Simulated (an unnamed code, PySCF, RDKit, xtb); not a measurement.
# Isomers of ScNH4O2, a sample narrowed down, part 2 of 2

Which of a sample of isomers of ScNH4O2 is the most stable in the gas at 298.15 K, and what are its properties? The sample is small against all isomers, and the most stable one of this formula need not be in it. One structure proposed beforehand is put among the starts (marked given), to see whether the search confirms or beats it.

xtb, the unnamed code and PySCF; isolated molecules. Earlier steps stand in the parts before.

## 12. Free energies and the winner

Energies in kcal/mol from c977; G adds the thermal terms to the CCSD(T)/def2-SVP + MP2/def2-TZVPP - MP2/def2-SVP energy. The columns left of the relaxed level are at the tight-binding geometries.

| label | SMILES | spin | GFN2-xTB | HF/STO-3G | r2SCAN-D4/def2-SVP | PBE0-D4/def2-SVP | HF/def2-SVP | MP2/def2-SVP | CCSD(T)/def2-SVP + MP2/def2-TZVPP - MP2/def2-SVP | G | share at equilibrium | T1 |
| --- | --- | --- | --- | --- | --- | --- | --- | --- | --- | --- | --- | --- |
| c977 | [NH2][Sc]([OH])[OH] | singlet | 0.0 | 0.0 | 0.0 | 0.0 | 0.0 | 0.0 | 0.0 | 0.0 | 100.0 % | 0.015 |
| c017 | [NH][Sc]1([OH])[H][OH]1 ‡ | singlet | 60.8 | 111.4 | 65.4 | 59.4 | 78.4 | 60.9 | 62.3 | 63.1 | < 0.1 % | 0.018 |
| c332 | [OH][ScH]1[NH2][O]1 ‡ | singlet | -6.1 | 77.4 | 72.6 | 63.4 | 68.5 | 70.2 | 72.3 | 71.8 | < 0.1 % | 0.016 |

‡ marks the bonded skeleton alone, with all bonds drawn single: no Lewis structure was assigned that passes a check against the bond lengths.

Lowest found: c977, `[NH2][Sc]([OH])[OH]`, a singlet of point group C2v. Bond lengths: N1–Sc4 1.975 Å, O2–Sc4 1.862 Å, O3–Sc4 1.862 Å, N1–H5 1.018 Å, N1–H6 1.018 Å, O2–H7 0.956 Å, O3–H8 0.956 Å. Angles: N1–Sc4–O2 116.9°, N1–Sc4–O3 116.9°, O2–Sc4–O3 126.2°, Sc4–N1–H5 126.4°, Sc4–N1–H6 126.4°, Sc4–O2–H7 165.3°, Sc4–O3–H8 165.1°, H5–N1–H6 107.1°.

```xyz
8

N    -0.6483    1.4522   -0.4509
O     2.0840   -0.3241   -0.1785
O    -0.8287   -1.5432    0.8489
Sc    0.2464   -0.2203    0.1004
H    -0.2036    2.2648   -0.8732
H    -1.6406    1.6632   -0.3661
H     2.9986   -0.5999   -0.2228
H    -1.1654   -2.3449    1.2471
```

## 13. Density, orbitals and dipole (PBE0/def2-TZVPD)

The input, input.yaml:

```yaml
basis:
  gaussian:
    orbitals: def2-TZVPD
crystal:
  periodic: [false, false, false]
  atoms:
    - {symbol: N, position_ang: [-0.648273, 1.452168, -0.450878]}
    - {symbol: O, position_ang: [2.084009, -0.324085, -0.178476]}
    - {symbol: O, position_ang: [-0.828663, -1.543177, 0.848936]}
    - {symbol: Sc, position_ang: [0.246353, -0.220335, 0.100441]}
    - {symbol: H, position_ang: [-0.203593, 2.264770, -0.873235]}
    - {symbol: H, position_ang: [-1.640606, 1.663203, -0.366070]}
    - {symbol: H, position_ang: [2.998647, -0.599943, -0.222764]}
    - {symbol: H, position_ang: [-1.165385, -2.344887, 1.247076]}
hamiltonian:
  xc: {name: PBE0}
output:
  forces: true
  orbitals: {seedname: orbitals}
```

The run is started by

```console
dft run input.yaml --threads 2 --pin off --max-ram 5220MiB --events-out events.jsonl --progress --plain --runs-dir runs
```

Log, cut to the lines that bear on the results:

```text
Warning: RAYON_NUM_THREADS=2 ignored (pool sized by the plan → 2); use --threads N
Functional definition: PBE0
  name "PBE0"
[...]
1311 factors; their error is unknown
[...]
mean field -26344.95685370 eV, -968.1593071204 hartree, gradient 4.1e-5 eV, S^2 0.000000; 0 other end points of the search recorded, 0 dependent functions left out
[...]
reference -26344.95690530 eV, -968.1593090167 hartree; 24, 24 occupied and 177, 177 virtual orbitals, 1311 factors
Total energy: -26344.95690530 eV, -968.1593090167 hartree
Atom 0 at    -0.648273     1.452168    -0.450878 Å, force    -0.267204     0.499159    -0.164503 eV/Å
Atom 1 at     2.084009    -0.324085    -0.178476 Å, force     0.598760    -0.084358    -0.069715 eV/Å
Atom 2 at    -0.828663    -1.543177     0.848936 Å, force    -0.305015    -0.463274     0.249523 eV/Å
Atom 3 at     0.246353    -0.220335     0.100441 Å, force    -0.015002     0.028183    -0.009245 eV/Å
Atom 4 at    -0.203593     2.264770    -0.873235 Å, force    -0.111759    -0.184464     0.097850 eV/Å
Atom 5 at    -1.640606     1.663203    -0.366070 Å, force     0.232159    -0.040478    -0.023650 eV/Å
Atom 6 at     2.998647    -0.599943    -0.222764 Å, force    -0.190907     0.070024     0.004110 eV/Å
Atom 7 at    -1.165385    -2.344887     1.247076 Å, force     0.058967     0.175208    -0.084371 eV/Å
Dipole moment:     0.084454    -0.156497     0.051444 e Å
```

It took 6.9 s on 2 threads of Arm Neoverse V1, shared host.

## 14. Frequencies after a tight-binding relaxation (GFN2-xTB)

The input, start.xyz:

```xyz
8
c977
N     -0.648273     1.452168    -0.450878
O      2.084009    -0.324085    -0.178476
O     -0.828663    -1.543177     0.848936
Sc     0.246353    -0.220335     0.100441
H     -0.203593     2.264770    -0.873235
H     -1.640606     1.663203    -0.366070
H      2.998647    -0.599943    -0.222764
H     -1.165385    -2.344887     1.247076
```

The run is started by

```console
xtb start.xyz --gfn 2 --ohess tight
```

Log, cut to the lines that bear on the results:

```text
* xtb version 6.7.1
[...]
          :  # basis functions                  26          :
[...]
          :  # electrons                        24          :
[...]
          :  Hamiltonian                  GFN2-xTB          :
[...]
          :  net charge                          0          :
          :  unpaired electrons                  0          :
[...]
   *** convergence criteria satisfied after 14 iterations ***
[...]
   *** GEOMETRY OPTIMIZATION CONVERGED AFTER 6 ITERATIONS ***
[...]
   *** convergence criteria satisfied after 3 iterations ***
[...]
         ::                     SUMMARY                     ::
         :::::::::::::::::::::::::::::::::::::::::::::::::::::
         :: total energy             -14.141338794268 Eh    ::
         :: gradient norm              0.000187712837 Eh/a0 ::
         :: HOMO-LUMO gap              1.853301548438 eV    ::
         ::.................................................::
         :: SCC energy               -14.242114144382 Eh    ::
         :: -> isotropic ES            0.155668522540 Eh    ::
         :: -> anisotropic ES          0.003278218067 Eh    ::
         :: -> anisotropic XC         -0.004985277330 Eh    ::
         :: -> dispersion             -0.003142520363 Eh    ::
         :: repulsion energy           0.100775350114 Eh    ::
         :: add. restraining           0.000000000000 Eh    ::
         :: total charge               0.000000000000 e     ::
         :::::::::::::::::::::::::::::::::::::::::::::::::::::
[...]
        12        2.0000           -0.3491600              -9.5011 (HOMO)
        13                         -0.2810524              -7.6478 (LUMO)
[...]
     #   Z          covCN         q      C6AA      α(0)
     1   7          2.471    -0.494    33.211     8.558
     2   8          1.511    -0.662    26.820     6.984
     3   8          1.511    -0.662    26.819     6.984
     4  21          2.177     0.895   197.316    31.255
     5   1          0.863     0.163     1.315     1.796
     6   1          0.863     0.163     1.315     1.796
     7   1          0.809     0.298     0.725     1.337
     8   1          0.809     0.298     0.725     1.337
[...]
          | TOTAL ENERGY              -14.141338794268 Eh   |
          | TOTAL ENTHALPY            -14.086994181539 Eh   |
          | TOTAL FREE ENERGY         -14.127489776830 Eh   |
          | GRADIENT NORM               0.000187714363 Eh/α |
[...]
```

## 15. Electronic excitations (TD-CAM-B3LYP/def2-SVPD)

An in-house driver calls PySCF's response routines at TD-CAM-B3LYP/def2-SVPD; it has no typed input.

Log:

```text
coarse grid: 32808 points
cycle   1  E = -967.8992145674  dE =  4.825e-02  |g| = 1.159e+00  |ddm| = 3.417e+00
cycle   2  E = -967.7980656367  dE =  1.011e-01  |g| = 1.448e+00  |ddm| = 2.002e+00
cycle   3  E = -968.2036592572  dE = -4.056e-01  |g| = 2.257e-01  |ddm| = 9.676e-01
cycle   4  E = -968.2147954721  dE = -1.114e-02  |g| = 4.533e-02  |ddm| = 2.687e-01
cycle   5  E = -968.2153887288  dE = -5.933e-04  |g| = 7.541e-03  |ddm| = 5.621e-02
cycle   6  E = -968.2154050821  dE = -1.635e-05  |g| = 5.438e-03  |ddm| = 1.116e-02
cycle   7  E = -968.2154144526  dE = -9.370e-06  |g| = 9.434e-04  |ddm| = 5.779e-03
final grid: 67936 points
cycle   8  E = -968.2153541503  dE = -4.224e-07  |g| = 9.429e-04  |ddm| = 2.078e-03
cycle   9  E = -968.2153540390  dE =  1.113e-07  |g| = 1.346e-03  |ddm| = 1.711e-03
cycle  10  E = -968.2153544302  dE = -3.912e-07  |g| = 7.873e-05  |ddm| = 9.411e-04
cycle  11  E = -968.2153544389  dE = -8.743e-09  |g| = 3.914e-05  |ddm| = 2.378e-04
cycle  12  E = -968.2153544397  dE = -7.867e-10  |g| = 6.950e-06  |ddm| = 8.190e-05
converged SCF energy = -968.2153544397

Static polarisability (au): isotropic 50.873, principal 39.760 53.992 58.867

Singlet excitations
state   eV       nm        f      main configurations
  1   4.2425    292.2   0.03217   H->L 0.89, H->L+1 0.09
  2   5.8989    210.2   0.00188   H->L+6 0.99
  3   5.9473    208.5   0.00406   H-1->L 0.88
  4   6.0197    206.0   0.00284   H-3->L 0.89
  5   6.0276    205.7   0.03092   H->L+3 0.85
  6   6.1006    203.2   0.07232   H-2->L 0.87
  7   6.2293    199.0   0.00000   H-4->L 0.65, H->L+7 0.25
  8   6.3053    196.6   0.13079   H->L+5 0.65, H->L+4 0.26

Triplet excitations (Tamm-Dancoff, eV): 4.0610 5.0386 5.7918
```

The roots found:

| excited state | energy (eV) | strength |
| --- | --- | --- |
| 1 | 4.242 | 0.0322 |
| 2 | 5.899 | 0.0019 |
| 3 | 5.947 | 0.0041 |
| 4 | 6.020 | 0.0028 |
| 5 | 6.028 | 0.0309 |
| 6 | 6.101 | 0.0723 |
| 7 | 6.229 | 0.0000 |
| 8 | 6.305 | 0.1308 |

## 16. NMR shieldings (GIAO PBE0/pcSseg-1)

An in-house driver calls PySCF's response routines at GIAO PBE0/pcSseg-1; it has no typed input.

Log:

```text
coarse grid: 32808 points
cycle   1  E = -967.4858165019  dE =  2.439e-01  |g| = 1.468e+00  |ddm| = 3.143e+00
cycle   2  E = -967.3640473918  dE =  1.218e-01  |g| = 1.735e+00  |ddm| = 2.172e+00
cycle   3  E = -967.9335430220  dE = -5.695e-01  |g| = 3.469e-01  |ddm| = 1.273e+00
cycle   4  E = -967.9522056438  dE = -1.866e-02  |g| = 1.788e-01  |ddm| = 2.870e-01
cycle   5  E = -967.9579047407  dE = -5.699e-03  |g| = 4.563e-02  |ddm| = 1.018e-01
cycle   6  E = -967.9582656299  dE = -3.609e-04  |g| = 1.634e-02  |ddm| = 3.550e-02
cycle   7  E = -967.9583295186  dE = -6.389e-05  |g| = 1.758e-03  |ddm| = 1.176e-02
cycle   8  E = -967.9583302494  dE = -7.308e-07  |g| = 3.458e-04  |ddm| = 1.270e-03
final grid: 67936 points
cycle   9  E = -967.9582931553  dE =  8.397e-09  |g| = 5.901e-04  |ddm| = 7.381e-04
cycle  10  E = -967.9582929587  dE =  1.966e-07  |g| = 1.123e-03  |ddm| = 1.028e-03
cycle  11  E = -967.9582932347  dE = -2.759e-07  |g| = 4.753e-05  |ddm| = 6.609e-04
cycle  12  E = -967.9582932350  dE = -3.620e-10  |g| = 1.718e-05  |ddm| = 3.042e-05
converged SCF energy = -967.9582932350

GIAO shielding tensors (ppm)
atom      isotropic    diamagn.    paramagn.     s11        s22        s33       span
  0 N      120.781     318.410    -197.629    -99.218    202.994    258.567    357.785
  1 O      150.811     393.773    -242.962    -11.452     87.529    376.356    387.808
  2 O      150.641     393.703    -243.061    -12.099     87.614    376.409    388.508
  3 Sc     590.344    1512.065    -921.721    258.291    643.612    869.129    610.838
  4 H       27.242      30.370      -3.129     23.331     26.221     32.173      8.841
  5 H       27.241      30.478      -3.237     23.331     26.221     32.170      8.839
  6 H       29.661      31.390      -1.729     22.891     23.312     42.782     19.890
  7 H       29.652      31.375      -1.723     22.879     23.314     42.762     19.884
```

Isotropic shieldings (absolute, not shifts):

| atoms | shielding (ppm) |
| --- | --- |
| N1 | 120.8 |
| O2 | 150.8 |
| O3 | 150.6 |
| Sc4 | 590.3 |
| H5 | 27.24 |
| H6 | 27.24 |
| H7 | 29.66 |
| H8 | 29.65 |

## 17. The cation at the same geometry (PBE0/def2-TZVPD)

The input, input.yaml:

```yaml
crystal:
  periodic: [false, false, false]
  atoms:
    - symbol: "N"
      position_ang: [-0.648273, 1.452168, -0.450878]
    - symbol: O
      position_ang: [2.084009, -0.324085, -0.178476]
    - symbol: O
      position_ang: [-0.828663, -1.543177, 0.848936]
    - symbol: Sc
      position_ang: [0.246353, -0.220335, 0.100441]
    - symbol: H
      position_ang: [-0.203593, 2.264770, -0.873235]
    - symbol: H
      position_ang: [-1.640606, 1.663203, -0.366070]
    - symbol: H
      position_ang: [2.998647, -0.599943, -0.222764]
    - symbol: H
      position_ang: [-1.165385, -2.344887, 1.247076]
basis:
  gaussian:
    orbitals: def2-TZVPD
total_charge: 1
magnetization:
  spin_polarized: true
  initial_magnetization: 1
hamiltonian:
  xc: {name: PBE0}
```

The run is started by

```console
dft run input.yaml --threads 2 --pin off --max-ram 5220MiB --events-out events.jsonl --progress --plain --runs-dir runs
```

Log:

```text
Warning: RAYON_NUM_THREADS=2 ignored (pool sized by the plan → 2); use --threads N
[... 2 set-up lines as earlier in the session ...]
  parameter a = 0.25
  parameter kappa = 0.804
  parameter beta = 0.06672455060314922
  exchange = (1 - a)*pbe_x(kappa = kappa, mu = beta*pi^2/3) + a*exact_x
  correlation = pbe_c(beta = beta)
1311 factors; their error is unknown
mean field evaluation 1: about -26309.1488 eV, gradient 9.0e1 eV
mean field evaluation 2: about -25999.6818 eV, gradient 2.8e2 eV
mean field evaluation 4: about -26335.2387 eV, gradient 1.3e1 eV
mean field evaluation 8: about -26335.8887 eV, gradient 1.3e-1 eV
mean field evaluation 16: about -26335.9454 eV, gradient 3.7e-3 eV
mean field -26335.94536821 eV, -967.8281411368 hartree, gradient 5.4e-5 eV, S^2 0.753995; 2 other end points of the search recorded, 0 dependent functions left out
reference -26335.94541273 eV, -967.8281427731 hartree; 24, 23 occupied and 177, 178 virtual orbitals, 1311 factors
Total energy: -26335.94541273 eV, -967.8281427731 hartree
```

Run time: 13 s. Hardware: 2 threads of Arm Neoverse V1, shared host; peak memory 0.61 GiB.

Difference from the parent: 9.01 eV.

## 18. The anion at the same geometry (PBE0/def2-TZVPD)

The input, input.yaml:

```yaml
crystal:
  periodic: [false, false, false]
  atoms:
    - {symbol: N, position_ang: [-0.648273, 1.452168, -0.450878]}
    - {symbol: O, position_ang: [2.084009, -0.324085, -0.178476]}
    - {symbol: O, position_ang: [-0.828663, -1.543177, 0.848936]}
    - {symbol: Sc, position_ang: [0.246353, -0.220335, 0.100441]}
    - {symbol: H, position_ang: [-0.203593, 2.264770, -0.873235]}
    - {symbol: H, position_ang: [-1.640606, 1.663203, -0.366070]}
    - {symbol: H, position_ang: [2.998647, -0.599943, -0.222764]}
    - {symbol: H, position_ang: [-1.165385, -2.344887, 1.247076]}
basis:
  gaussian: {orbitals: def2-TZVPD}
total_charge: -1
magnetization: {spin_polarized: true, initial_magnetization: 1}
hamiltonian: {xc: pbe0}
scf: {lower_state_search: off}
```

The run is started by

```console
dft run input.yaml --threads 2 --pin off --max-ram 5220MiB --events-out events.jsonl --progress --plain --runs-dir runs
```

Log, cut to the lines that bear on the results:

```text
Warning: RAYON_NUM_THREADS=2 ignored (pool sized by the plan → 2); use --threads N
[... 2 set-up lines as earlier in the session ...]
[...]
1311 factors; their error is unknown
[...]
mean field -26344.82236773 eV, -968.1543648520 hartree, gradient 6.0e-6 eV, S^2 0.751699; 0 other end points of the search recorded, 0 dependent functions left out
reference -26344.82240943 eV, -968.1543663846 hartree; 25, 24 occupied and 176, 177 virtual orbitals, 1311 factors
Total energy: -26344.82240943 eV, -968.1543663846 hartree
Checks for a lower state left out: stability, starts, cluster_reference, orbital_swaps, neighbouring_geometries, increment
```

It took 6.9 s on 2 threads of Arm Neoverse V1, shared host; peak memory 0.55 GiB.

Parent less the species with the added electron: -0.13 eV. The extra electron isn't bound at this geometry, so the number measures the basis, not the molecule.

## 19. The triplet at the same geometry (PBE0/def2-TZVPD)

Changes to input.yaml since step 18:

```diff
@@ -13,5 +13,3 @@
   gaussian: {orbitals: def2-TZVPD}
-total_charge: -1
-magnetization: {spin_polarized: true, initial_magnetization: 1}
+magnetization: {spin_polarized: true, initial_magnetization: 2}
 hamiltonian: {xc: pbe0}
-scf: {lower_state_search: off}
```

The run is started by

```console
dft run input.yaml --threads 2 --pin off --max-ram 5220MiB --events-out events.jsonl --progress --plain --runs-dir runs
```

Log, cut to the lines that bear on the results:

```text
Warning: RAYON_NUM_THREADS=2 ignored (pool sized by the plan → 2); use --threads N
[... 7 set-up lines as earlier in the session ...]
1311 factors; their error is unknown
mean field evaluation 1: about -26326.2633 eV, gradient 6.5e1 eV
mean field evaluation 2: about -26232.7262 eV, gradient 1.5e2 eV
mean field evaluation 4: about -26340.4133 eV, gradient 9.2e0 eV
mean field evaluation 8: about -26340.7990 eV, gradient 1.6e-1 eV
mean field evaluation 16: about -26340.8587 eV, gradient 3.9e-3 eV
mean field evaluation 32: about -26340.7312 eV, gradient 1.5e0 eV
mean field -26340.85867891 eV, -968.0087019746 hartree, gradient 3.1e-5 eV, S^2 2.004676; 4 other end points of the search recorded, 0 dependent functions left out
reference -26340.85873237 eV, -968.0087039392 hartree; 25, 23 occupied and 176, 178 virtual orbitals, 1311 factors
Total energy: -26340.85873237 eV, -968.0087039392 hartree
```

Wall time 15 s (2 threads of Arm Neoverse V1, shared host); peak memory 0.62 GiB.

It lies 4.10 eV above the singlet.

## 20. Summary of results

The summary covers parts 1 to 2.

| quantity | value |
| --- | --- |
| lowest structure found | [NH2][Sc]([OH])[OH], singlet, C2v |
| next finalist | [NH][Sc]1([OH])[H][OH]1 ‡, singlet, 63.1 kcal/mol higher in G |
| share at equilibrium, among the finalists | 100.0 % |
| funnel | 8 starts, 5 minima at GFN2-xTB, 7 screening runs, 3 relaxed, 3 ranked |
| harmonic wavenumbers, lowest and highest (PBE0-D4/def2-SVP) | 99 and 4013 cm⁻¹ |
| rotational constants, same geometry | 0.1773, 0.1671, 0.08601 cm⁻¹ |
| dipole moment (PBE0/def2-TZVPD) | 0.89 D |
| HOMO energy (PBE0/def2-TZVPD) | -6.82 eV |
| LUMO energy (PBE0/def2-TZVPD) | -1.22 eV |
| HOMO–LUMO gap (PBE0/def2-TZVPD) | 5.60 eV |
| lowest excitation (TD-CAM-B3LYP/def2-SVPD) | 4.24 eV (f = 0.032) |
| strongest of the states computed, same level | 6.31 eV (f = 0.131) |
| lowest triplet excitation, same level, Tamm-Dancoff | 4.06 eV |
| vertical ionisation energy | 9.01 eV |
| vertical electron affinity | -0.13 eV (unbound: the value depends on the basis) |
| vertical triplet less singlet | +4.10 eV |

What this shows: The search ends on `[NH2][Sc]([OH])[OH]`. Among the finalists first place is clear (63.1 kcal/mol); structures outside the list aren't covered. HF/STO-3G, r2SCAN-D4/def2-SVP, PBE0-D4/def2-SVP, HF/def2-SVP and MP2/def2-SVP already put its bonding pattern lowest among the structures in one piece; GFN2-xTB favours the singlet [OH][ScH]1[NH2][O]1 ‡. The structure proposed beforehand is the winner. The search is not exhaustive (a finite list of starts, one conformer a finalist), so a lower isomer can't be ruled out. Only 1 drawn pattern was tried, so whole families of isomers are missing, and the result ranks this sample alone. The lowest isomer need not be the one that is made and kept in a bottle, which depends on barriers.

‡ marks the bonded skeleton alone, with all bonds drawn single: no Lewis structure was assigned that passes a check against the bond lengths.
